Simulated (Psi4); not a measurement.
# SiH3O4 (SMILES [O][Si](O)(O)O) at UB3LYP/6-31G(d) (spherical functions)

Aim: the vertical doublet–quartet gap of SiH3O4 at UB3LYP/6-31G* (spherical functions), from 2 runs. 

The calculation is run with Psi4 1.11.

6 further runs of the same task are left out: 6 that didn't finish.

## (1) The molecule

The species is SiH3O4 (8 atoms), meant as a doublet with charge 0. As SMILES, `[O][Si](O)(O)O`. The coordinates come from a PBE0-D4/def2-TZVP relaxation. This is one conformer, not always the lowest.

Bond lengths: O1–Si2 1.656 Å, Si2–O3 1.631 Å, Si2–O4 1.622 Å, Si2–O5 1.624 Å, O3–H6 0.959 Å, O4–H7 0.959 Å, O5–H8 0.958 Å. Angles: O1–Si2–O3 102.2°, O1–Si2–O4 107.0°, O1–Si2–O5 116.5°, O3–Si2–O4 116.6°, O3–Si2–O5 108.2°, O4–Si2–O5 106.6°, Si2–O3–H6 117.6°, Si2–O4–H7 116.9°, Si2–O5–H8 118.2°.

## (2) Energy and gradient at UB3LYP/6-31G(d) (spherical functions)

calc.inp reads:

```
memory 2200 MB

molecule {
  0 2
  O     -1.417600     0.247800     1.193000
  Si    -0.195800     0.058700     0.091000
  O      1.117100    -0.067300     1.049800
  O     -0.249900     1.339100    -0.902700
  O     -0.266300    -1.263500    -0.849700
  H      1.271400     0.633000     1.686700
  H     -0.094000     1.173100    -1.833800
  H     -0.165000    -2.120800    -0.434300
  symmetry c1
}

set {
  reference uks
  puream true
  e_convergence 1e-09
  d_convergence 1e-08
  scf_type pk
  dft_radial_points 99
  dft_spherical_points 590
  maxiter 100
}

energy_value, wavefunction = gradient("b3lyp/6-31G*", return_wfn=True)
oeprop(wavefunction, "DIPOLE", "LOWDIN_CHARGES", "WIBERG_LOWDIN_INDICES", title="B3LYP")
print_variables()
```

Launch:

```sh
$ psi4 -i calc.inp -o calc.out -n 1
```

calc.out:

```text
Psi4 1.11 release

gradient() will perform analytic gradient computation.

   => Loading Basis Set <=

    Name: 6-31G*
    Role: ORBITAL
    Keyword: BASIS

         ---------------------------------------------------------
                                   SCF
                              UKS Reference
                        1 Threads,   2098 MiB Core
         ---------------------------------------------------------

  ==> Geometry <==

    Molecular point group: c1
    Full point group: C1

    Geometry (in Angstrom), charge = 0, multiplicity = 2:

       Center              X                  Y                   Z               Mass
    ------------   -----------------  -----------------  -----------------  -----------------
         O           -1.233133840446     0.190720854359     1.089779840326    15.994914619570
         SI          -0.011333840446     0.001620854359    -0.012220159674    27.976926534650
         O            1.301566159554    -0.124379145641     0.946579840326    15.994914619570
[... 4 lines of this table left out ...]
         H            0.019466159554    -2.177879145641    -0.537520159674     1.007825032230

  Running in c1 symmetry.

  Rotational constants: A =      0.14695  B =      0.13831  C =      0.12494 [cm^-1]
  Rotational constants: A =   4405.42485  B =   4146.34925  C =   3745.55468 [MHz]
  Nuclear repulsion =  257.364163159559894

  Charge       = 0
  Multiplicity = 2
  Electrons    = 49
  Nalpha       = 25
  Nbeta        = 24

  ==> Algorithm <==

  SCF Algorithm Type is PK.
  DIIS enabled.
  MOM disabled.
  Fractional occupation disabled.
  Guess Type is SAD.
  Energy threshold   = 1.00e-09
  Density threshold  = 1.00e-08
  Integral threshold = 1.00e-12

  ==> Primary Basis <==

  Basis Set: 6-31G*
    Blend: 6-31G*
    Number of shells: 38
    Number of basis functions: 80
    Number of Cartesian functions: 85
    Spherical Harmonics?: true
    Max angular momentum: 2

  ==> DFT Potential <==

   => LibXC <=

    Version 7.1.2

   => Composite Functional: B3LYP <=

    B3LYP Hyb-GGA Exchange-Correlation Functional

    Deriv               =              1
    GGA                 =           TRUE
    Meta                =          FALSE

    Exchange Hybrid     =           TRUE
    MP2 Hybrid          =          FALSE

   => Exchange Functionals <=

    0.0800   Slater exchange
    0.7200         Becke 88

   => Exact (HF) Exchange <=

    0.2000               HF

   => Correlation Functionals <=

    0.1900   Vosko, Wilk & Nusair (VWN5_RPA)
    0.8100   Lee, Yang & Parr

   => LibXC Density Thresholds  <==

    XC_HYB_GGA_XC_B3LYP:  1.00E-15

   => Molecular Quadrature <=

    Radial Scheme          =       TREUTLER
    Pruning Scheme         =           NONE
    Nuclear Scheme         =       TREUTLER

    Blocking Scheme        =         OCTREE
    BS radius alpha        =              1
    Pruning alpha          =              1
    Radial Points          =             99
    Spherical Points       =            590
    Total Points           =         445465
    Total Blocks           =           3192
    Max Points             =            256
    Max Functions          =             78
    Weights Tolerance      =       1.00E-15

  ==> Integral Setup <==

  Using in-core PK algorithm.
   Calculation information:
      Number of atoms:                   8
      Number of AO shells:              38
      Number of primitives:             99
      Number of atomic orbitals:        85
      Number of basis functions:        80

      Integral cutoff                 1.00e-12
      Number of threads:                 1

  Performing in-core PK
  Using 10500840 doubles for integral storage.
  We computed 254919 shell quartets total.
  Whereas there are 274911 unique shell quartets.

  ==> DiskJK: Disk-Based J/K Matrices <==

    J tasked:                  Yes
    K tasked:                  Yes
    wK tasked:                  No
    Memory [MiB]:              723
    Schwarz Cutoff:          1E-12

  Cached 100.0% of DFT collocation blocks in 0.830 [GiB].

  Minimum eigenvalue in the overlap matrix is 3.0761928958E-02.
  Reciprocal condition number of the overlap matrix is 7.6867926871E-03.
    Using symmetric orthogonalization.

  ==> Pre-Iterations <==

  SCF Guess: Superposition of Atomic Densities via on-the-fly atomic UHF (no occupation information).

   -------------------------
    Irrep   Nso     Nmo
   -------------------------
     A         80      80
   -------------------------
    Total      80      80
   -------------------------

  ==> Iterations <==

                        Total Energy        Delta E     RMS |[F,P]|

   @UKS iter SAD:  -591.53504484347104   -5.91535e+02   0.00000e+00
   @UKS iter   1:  -591.85933517142826   -3.24290e-01   1.30891e-02 ADIIS/DIIS
   @UKS iter   2:  -591.47286039746166    3.86475e-01   1.81574e-02 ADIIS/DIIS
   @UKS iter   3:  -592.26098638234089   -7.88126e-01   1.80729e-03 ADIIS/DIIS
   @UKS iter   4:  -592.26909278789583   -8.10641e-03   6.53630e-04 ADIIS/DIIS
   @UKS iter   5:  -592.27020212036803   -1.10933e-03   2.48246e-04 ADIIS/DIIS
   @UKS iter   6:  -592.27036281335802   -1.60693e-04   9.01477e-05 DIIS
   @UKS iter   7:  -592.27038890068434   -2.60873e-05   3.79305e-05 DIIS
   @UKS iter   8:  -592.27039884933083   -9.94865e-06   1.21048e-05 DIIS
   @UKS iter   9:  -592.27040285525754   -4.00593e-06   1.01785e-05 DIIS
   @UKS iter  10:  -592.27040597964196   -3.12438e-06   7.64611e-06 DIIS
   @UKS iter  11:  -592.27041244365034   -6.46401e-06   6.48203e-06 DIIS
   @UKS iter  12:  -592.27042482391209   -1.23803e-05   3.20649e-06 DIIS
   @UKS iter  13:  -592.27042757496747   -2.75106e-06   1.17141e-06 DIIS
   @UKS iter  14:  -592.27042766796421   -9.29967e-08   4.64430e-07 DIIS
   @UKS iter  15:  -592.27042768571926   -1.77550e-08   2.31527e-07 DIIS
   @UKS iter  16:  -592.27042768660658   -8.87326e-10   1.44643e-07 DIIS
   @UKS iter  17:  -592.27042768702131   -4.14730e-10   7.03828e-08 DIIS
   @UKS iter  18:  -592.27042768711181   -9.04947e-11   1.84047e-08 DIIS
   @UKS iter  19:  -592.27042768711840   -6.59384e-12   8.67439e-09 DIIS
  Energy and wave function converged.
[... 8 lines left out ...]
   @Spin Contamination Metric:   2.901297208E-03
   @S^2 Expected:                7.500000000E-01
   @S^2 Observed:                7.529012972E-01
   @S   Expected:                5.000000000E-01
   @S   Observed:                5.000000000E-01
[... 38 lines left out ...]
    Final Occupation by Irrep:
[... 6 lines left out ...]
  @UKS Final Energy:  -592.27042768711840
[... 3 lines left out ...]
    Nuclear Repulsion Energy =            257.3641631595598938
    One-Electron Energy =               -1330.2995557653716787
    Two-Electron Energy =                 526.3824613393003347
    DFT Exchange-Correlation Energy =     -45.7174964206068921
    Empirical Dispersion Energy =           0.0000000000000000
    VV10 Nonlocal Energy =                  0.0000000000000000
    Total Energy =                       -592.2704276871183993
[... 23 lines left out ...]
 Dipole X            :         -0.8493382            1.4672624            0.6179242
 Dipole Y            :          0.2105063           -0.4553827           -0.2448764
 Dipole Z            :          0.6398709           -0.8352359           -0.1953650
[... 87 lines left out ...]
    Blocking Scheme        =         OCTREE
    BS radius alpha        =              1
    Pruning alpha          =              1
    Radial Points          =             99
    Spherical Points       =            590
    Total Points           =         445465
    Total Blocks           =           3192
    Max Points             =            256
    Max Functions          =             78
    Weights Tolerance      =       1.00E-15

  -Total Gradient:
     Atom            X                  Y                   Z
    ------   -----------------  -----------------  -----------------
       1        0.005845696519    -0.000968250212    -0.005889603833
       2        0.005585428163     0.000351617407    -0.002129598697
       3       -0.010358693782     0.007732537672    -0.002611163114
[... 4 lines of this table left out ...]
       8       -0.001044652008     0.007303501031    -0.004002774179

	total time  =         10 seconds =       0.17 minutes

Properties will be evaluated at   0.000000,   0.000000,   0.000000 [a0]

Properties computed using the B3LYP density matrix

 Multipole Moments:

 ------------------------------------------------------------------------------------
     Multipole            Electronic (a.u.)      Nuclear  (a.u.)        Total (a.u.)
 ------------------------------------------------------------------------------------

 L = 1.  Multiply by 2.5417464519 to convert [e a0] to [Debye]
 Dipole X            :         -0.8493382            1.4672624            0.6179242
 Dipole Y            :          0.2105063           -0.4553827           -0.2448764
 Dipole Z            :          0.6398709           -0.8352359           -0.1953650
 Magnitude           :                                                    0.6927931

 ------------------------------------------------------------------------------------
  Lowdin Charges: (a.u.)
   Center  Symbol    Alpha    Beta     Spin     Total
       1     O     4.57994  3.66220  0.91775 -0.24214
       2    SI     6.65175  6.66686 -0.01511  0.68140
       3     O     4.27754  4.20647  0.07106 -0.48401
[... 4 lines of this table left out ...]
       8     H     0.32674  0.32683 -0.00009  0.34644

  Total alpha = 25.00000, Total beta = 24.00000, Total charge =  0.00000

  Wiberg Bond Indices using Orthogonal Lowdin Orbitals:

  Total Bond Index:
  Irrep: 1 Size: 8 x 8

                 1                   2                   3                   4                   5

    1     0.00000000000000     1.27513620279462     0.12569621630407     0.06091880229345     0.04211378158817
    2     1.27513620279462     0.00000000000000     1.25838944804719     1.29366278720713     1.28170721634177
    3     0.12569621630407     1.25838944804719     0.00000000000000     0.03838900748658     0.03952539093320
[... 4 lines of this table left out ...]
    8     0.00109595901334     0.03271151615423     0.00150254148189     0.00617492603102     0.85524214453106

                 6                   7                   8

    1     0.00294796507421     0.00537262659982     0.00109595901334
    2     0.03276846332785     0.03345300884521     0.03271151615423
    3     0.85433525605431     0.00149021956243     0.00150254148189
[... 4 lines of this table left out ...]
    8     0.00008739733614     0.00027166571767     0.00000000000000

  Alpha Contribution:
  Irrep: 1 Size: 8 x 8

                 1                   2                   3                   4                   5

    1     0.00000000000000     0.65901102327796     0.02753178064931     0.02132483305139     0.02020260316698
    2     0.65901102327796     0.00000000000000     0.61544176071007     0.63660489971650     0.64045226524107
    3     0.02753178064931     0.61544176071007     0.00000000000000     0.01854846307249     0.01987174560248
[... 4 lines of this table left out ...]
    8     0.00054696535976     0.01634677209516     0.00072545826606     0.00304913285110     0.42762694342357

                 6                   7                   8

    1     0.00167948357173     0.00234905761130     0.00054696535976
    2     0.01625118245695     0.01681632632894     0.01634677209516
    3     0.42679381536436     0.00083561126051     0.00072545826606
[... 4 lines of this table left out ...]
    8     0.00004410352611     0.00013654568078     0.00000000000000

  Beta Contribution:
  Irrep: 1 Size: 8 x 8

                 1                   2                   3                   4                   5

    1     0.00000000000000     0.61612517951665     0.09816443565477     0.03959396924206     0.02191117842118
    2     0.61612517951665     0.00000000000000     0.64294768733712     0.65705788749063     0.64125495110070
    3     0.09816443565477     0.64294768733712     0.00000000000000     0.01984054441409     0.01965364533072
[... 4 lines of this table left out ...]
    8     0.00054899365358     0.01636474405908     0.00077708321583     0.00312579317992     0.42761520110749

                 6                   7                   8

    1     0.00126848150248     0.00302356898852     0.00054899365358
    2     0.01651728087090     0.01663668251627     0.01636474405908
    3     0.42754144068995     0.00065460830192     0.00077708321583
[... 4 lines of this table left out ...]
    8     0.00004329381002     0.00013512003689     0.00000000000000

  Atomic Valences:

 #  #
 Irrep: 1
      1:    1.513281553667669
      2:    5.207828642717997
      3:    2.319328079869672
      4:    2.300509482365232
      5:    2.274131311709487
      6:    0.897033139459846
      7:    0.896944791152367
      8:    0.897086150265351

  Variable Map:
  ----------------------------------------------------------------------------
  "CURRENT ENERGY"              =>    -592.270427687118
  "CURRENT REFERENCE ENERGY"    =>    -592.270427687118
  "DD SOLVATION ENERGY"         =>       0.000000000000
  "DFT FUNCTIONAL TOTAL ENERGY" =>    -592.270427687118
  "DFT TOTAL ENERGY"            =>    -592.270427687118
  "DFT VV10 ENERGY"             =>       0.000000000000
  "DFT XC ENERGY"               =>     -45.717496420607
  "GRID ELECTRONS ALPHA"        =>      24.999999778625
  "GRID ELECTRONS BETA"         =>      23.999999691980
  "GRID ELECTRONS TOTAL"        =>      48.999999470604
  "NUCLEAR REPULSION ENERGY"    =>     257.364163159560
  "ONE-ELECTRON ENERGY"         =>   -1330.299555765372
  "PCM POLARIZATION ENERGY"     =>       0.000000000000
  "PE ENERGY"                   =>       0.000000000000
  "SCF ITERATION ENERGY"        =>    -592.270427687118
  "SCF ITERATIONS"              =>      19.000000000000
  "SCF TOTAL ENERGY"            =>    -592.270427687118
  "TWO-ELECTRON ENERGY"         =>     526.382461339300
  "XC GRID RADIAL POINTS"       =>      99.000000000000
  "XC GRID SPHERICAL POINTS"    =>     590.000000000000
  "XC GRID TOTAL POINTS"        =>  445465.000000000000

  Array Variable Map:
  ----------------------------------------------------------------------------
  "B3LYP DIPOLE"                =>       0.617924193022 ... -0.195365023694 1 by 3
  "CURRENT DIPOLE"              =>       0.617924193022 ... -0.195365023694 1 by 3
  "CURRENT GRADIENT"            =>       0.005845696519 ... -0.004002774179 8 by 3
  "DFT TOTAL GRADIENT"          =>       0.005845696519 ... -0.004002774179 8 by 3
  "SCF DIPOLE"                  =>       0.617924193022 ... -0.195365023694 1 by 3
  "SCF TOTAL ENERGIES"          =>    -591.535044843471 ... -592.270427687118 1 by 20
  "SCF TOTAL GRADIENT"          =>       0.005845696519 ... -0.004002774179 8 by 3

    Psi4 run time: 0:01:05.01
```

Run time: 68 s. Hardware: 1 thread of AMD EPYC 7R43 (Zen 3), shared host; peak memory 1.2 GiB.

(Part 1 of 2 ends here.)
